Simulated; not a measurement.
# C₃H₁₁SbSi: trial inputs and their diagnosis

3 inputs were typed for C₃H₁₁SbSi. Each is run as it stands; the log then has to tell whether the result can be used.

Method: the settings change from run to run; program: unnamed code, Gaussian basis.

1 further run of the same task is left out (for a known fault of the program). Runs told in other sessions of the task aren't counted.

### Step 1. The relaxed structure

An earlier PBE0-D4 in a triple-zeta def2 set relaxation fixed the geometry. Sb takes a core potential in def2 sets; no spin-orbit term is included.

SMILES `C[CH2][Sb]([CH3])[SiH3]`, 16 atoms, charge 0, spin multiplicity 1.

Atoms are counted from 1 here; the program's logs count them from 0.

Bond lengths: C1–C2 1.518 Å, C1–H6 1.094 Å, C1–H7 1.093 Å, C1–H8 1.093 Å, C2–Sb3 2.178 Å, C2–H9 1.092 Å, C2–H10 1.093 Å, Sb3–C4 2.166 Å, Sb3–Si5 2.569 Å, C4–H11 1.090 Å, C4–H12 1.090 Å, C4–H13 1.090 Å, Si5–H14 1.492 Å, Si5–H15 1.489 Å, Si5–H16 1.489 Å. Angles: C2–C1–H6 111.3°, C2–C1–H7 111.7°, C2–C1–H8 111.7°, H6–C1–H7 107.3°, H6–C1–H8 107.4°, H7–C1–H8 107.3°, C1–C2–Sb3 112.9°, C1–C2–H9 111.6°, C1–C2–H10 111.1°, Sb3–C2–H9 107.6°, Sb3–C2–H10 105.8°, H9–C2–H10 107.5°, C2–Sb3–C4 95.0°, C2–Sb3–Si5 93.2°, C4–Sb3–Si5 93.0°, Sb3–C4–H11 109.5°, Sb3–C4–H12 108.6°, Sb3–C4–H13 110.7° and more.

### Step 2. Input 1

The input, in.yaml:

```yaml
crystal:
  periodic: [false, false, false]
  atoms:
    - {symbol: C, position_ang: [0.651538, 1.162002, -1.966936]}
    - {symbol: C, position_ang: [0.723521, -0.131117, -1.175543]}
    - {symbol: Sb, position_ang: [-1.171289, -0.660080, -0.241599]}
    - {symbol: C, position_ang: [-0.330417, -2.193445, 1.037148]}
    - {symbol: Si, position_ang: [-0.953469, 1.153706, 1.565273]}
    - {symbol: H, position_ang: [1.604712, 1.380975, -2.457596]}
    - {symbol: H, position_ang: [0.412424, 2.015258, -1.326446]}
    - {symbol: H, position_ang: [-0.113622, 1.116364, -2.746465]}
    - {symbol: H, position_ang: [1.476565, -0.078236, -0.386300]}
    - {symbol: H, position_ang: [0.982723, -0.973559, -1.821879]}
    - {symbol: H, position_ang: [-1.050741, -2.456867, 1.811642]}
    - {symbol: H, position_ang: [-0.124953, -3.077084, 0.432324]}
    - {symbol: H, position_ang: [0.592914, -1.846029, 1.500467]}
    - {symbol: H, position_ang: [0.437109, 1.186390, 2.104346]}
    - {symbol: H, position_ang: [-1.886009, 0.876111, 2.692475]}
    - {symbol: H, position_ang: [-1.273907, 2.503009, 1.023388]}
basis:
  gaussian: {orbitals: def2-TZVPPP, final_grid: {core_spheres: 20, valence_spheres: 16, degree: 47}}
magnetization: {spin_polarized: true, initial_magnetization: 0}
hamiltonian: {xc: {name: B97M-V}, pseudopotentials: {relativity: scalar}}
output: {forces: true}
```

The run is started by

```console
$ dft run in.yaml --threads 4 --pin off --events-out ev --progress --plain --max-ram 11315MiB
```

The log of the run:

```text
Error: <dir> can't be read: No such file or directory (os error 2)
```

Wall time 0.05 s (4 threads of Arm Neoverse V1, shared host).

Diagnosis: The program refused the input before any cycle. It says: «<dir> can't be read: No such file or directory (os error 2)» No basis of that name is known. Remedy: choose a basis that the program's library holds for every element.

### Step 3. Input 2

The input, in.yaml:

```yaml
crystal:
  periodic: [false, false, false]
  atoms:
    - {symbol: C, position_ang: [0.651538, 1.162002, -1.966936]}
    - {symbol: C, position_ang: [0.723521, -0.131117, -1.175543]}
    - {symbol: Sb, position_ang: [-1.171289, -0.660080, -0.241599]}
    - {symbol: C, position_ang: [-0.330417, -2.193445, 1.037148]}
    - {symbol: Xx, position_ang: [-0.953469, 1.153706, 1.565273]}
    - {symbol: H, position_ang: [1.604712, 1.380975, -2.457596]}
    - {symbol: H, position_ang: [0.412424, 2.015258, -1.326446]}
    - {symbol: H, position_ang: [-0.113622, 1.116364, -2.746465]}
    - {symbol: H, position_ang: [1.476565, -0.078236, -0.386300]}
    - {symbol: H, position_ang: [0.982723, -0.973559, -1.821879]}
    - {symbol: H, position_ang: [-1.050741, -2.456867, 1.811642]}
    - {symbol: H, position_ang: [-0.124953, -3.077084, 0.432324]}
    - {symbol: H, position_ang: [0.592914, -1.846029, 1.500467]}
    - {symbol: H, position_ang: [0.437109, 1.186390, 2.104346]}
    - {symbol: H, position_ang: [-1.886009, 0.876111, 2.692475]}
    - {symbol: H, position_ang: [-1.273907, 2.503009, 1.023388]}
basis:
  gaussian: {orbitals: def2-TZVP}
hamiltonian: {xc: {name: B3LYP5}}
output: {forces: true}
```

Same command.

The log of the run:

```text
Error: YAML parse error: error: line 8 column 16: `Xx` is not an element symbol (H … Og, case-exact)
  --> <input>:8:16
   |
 6 |     - {symbol: Sb, position_ang: [-1.171289, -0.660080, -0.241599]}
 7 |     - {symbol: C, position_ang: [-0.330417, -2.193445, 1.037148]}
 8 |     - {symbol: Xx, position_ang: [-0.953469, 1.153706, 1.565273]}
   |                ^ `Xx` is not an element symbol (H … Og, case-exact)
 9 |     - {symbol: H, position_ang: [1.604712, 1.380975, -2.457596]}
10 |     - {symbol: H, position_ang: [0.412424, 2.015258, -1.326446]}
   |
```

Run time: 0.05 s. Hardware: 4 threads of Arm Neoverse V1, shared host.

**Diagnosis.** Refused before any calculation. An element symbol is wrong. Fix: correct the symbol.

### Step 4. Input 3

The input, in.yaml:

```yaml
crystal:
  periodic: [false, false, false]
  atoms:
    - {symbol: C, position_ang: [0.651538, 1.162002, -1.966936]}
    - {symbol: C, position_ang: [0.723521, -0.131117, -1.175543]}
    - {symbol: Sb, position_ang: [-1.171289, -0.660080, -0.241599]}
    - {symbol: C, position_ang: [-0.330417, -2.193445, 1.037148]}
    - {symbol: Si, position_ang: [-0.953469, 1.153706, 1.565273]}
    - {symbol: H, position_ang: [1.604712, 1.380975, -2.457596]}
    - {symbol: H, position_ang: [0.412424, 2.015258, -1.326446]}
    - {symbol: H, position_ang: [-0.113622, 1.116364, -2.746465]}
    - {symbol: H, position_ang: [1.476565, -0.078236, -0.386300]}
    - {symbol: H, position_ang: [0.982723, -0.973559, -1.821879]}
    - {symbol: H, position_ang: [-1.050741, -2.456867, 1.811642]}
    - {symbol: H, position_ang: [-0.124953, -3.077084, 0.432324]}
    - {symbol: H, position_ang: [0.592914, -1.846029, 1.500467]}
    - {symbol: H, position_ang: [0.437109, 1.186390, 2.104346]}
    - {symbol: H, position_ang: [-1.886009, 0.876111, 2.692475]}
    - {symbol: H, position_ang: [-1.273907, 2.503009, 1.023388]}
basis:
  gaussian: {orbitals: def2-TZVPP}
magnetization: {spin_polarized: true, initial_magnetization: 1}
hamiltonian: {xc: {name: PBE-QIDH}, pseudopotentials: {relativity: none}}
scf: {lower_state_search: off}
```

The command is unchanged.

The log of the run:

```text
Error: a molecule whose nuclei and cores have a total charge of 66 cannot have a net charge of 0 together with 1 unpaired electrons
```

Wall time 0.05 s (4 threads of Arm Neoverse V1, shared host).

What is wrong: Refused before any calculation. The number of unpaired electrons doesn't fit the electron count. Cure: make charge and initial_magnetization agree: an even electron count takes an even number of unpaired electrons.

### Step 5. Summary

```csv
input,level,ended,cause,time
1,B97M-V/def2-TZVPPP,refused,no basis of that name is known,0.05 s
2,B3LYP5/def2-TZVP,refused,an element symbol is wrong,0.05 s
3,PBE-QIDH/def2-TZVPP,refused,the number of unpaired electrons doesn't fit the electron count,0.05 s
```

**Reading.** 3 refused. A refusal costs next to no computing time.
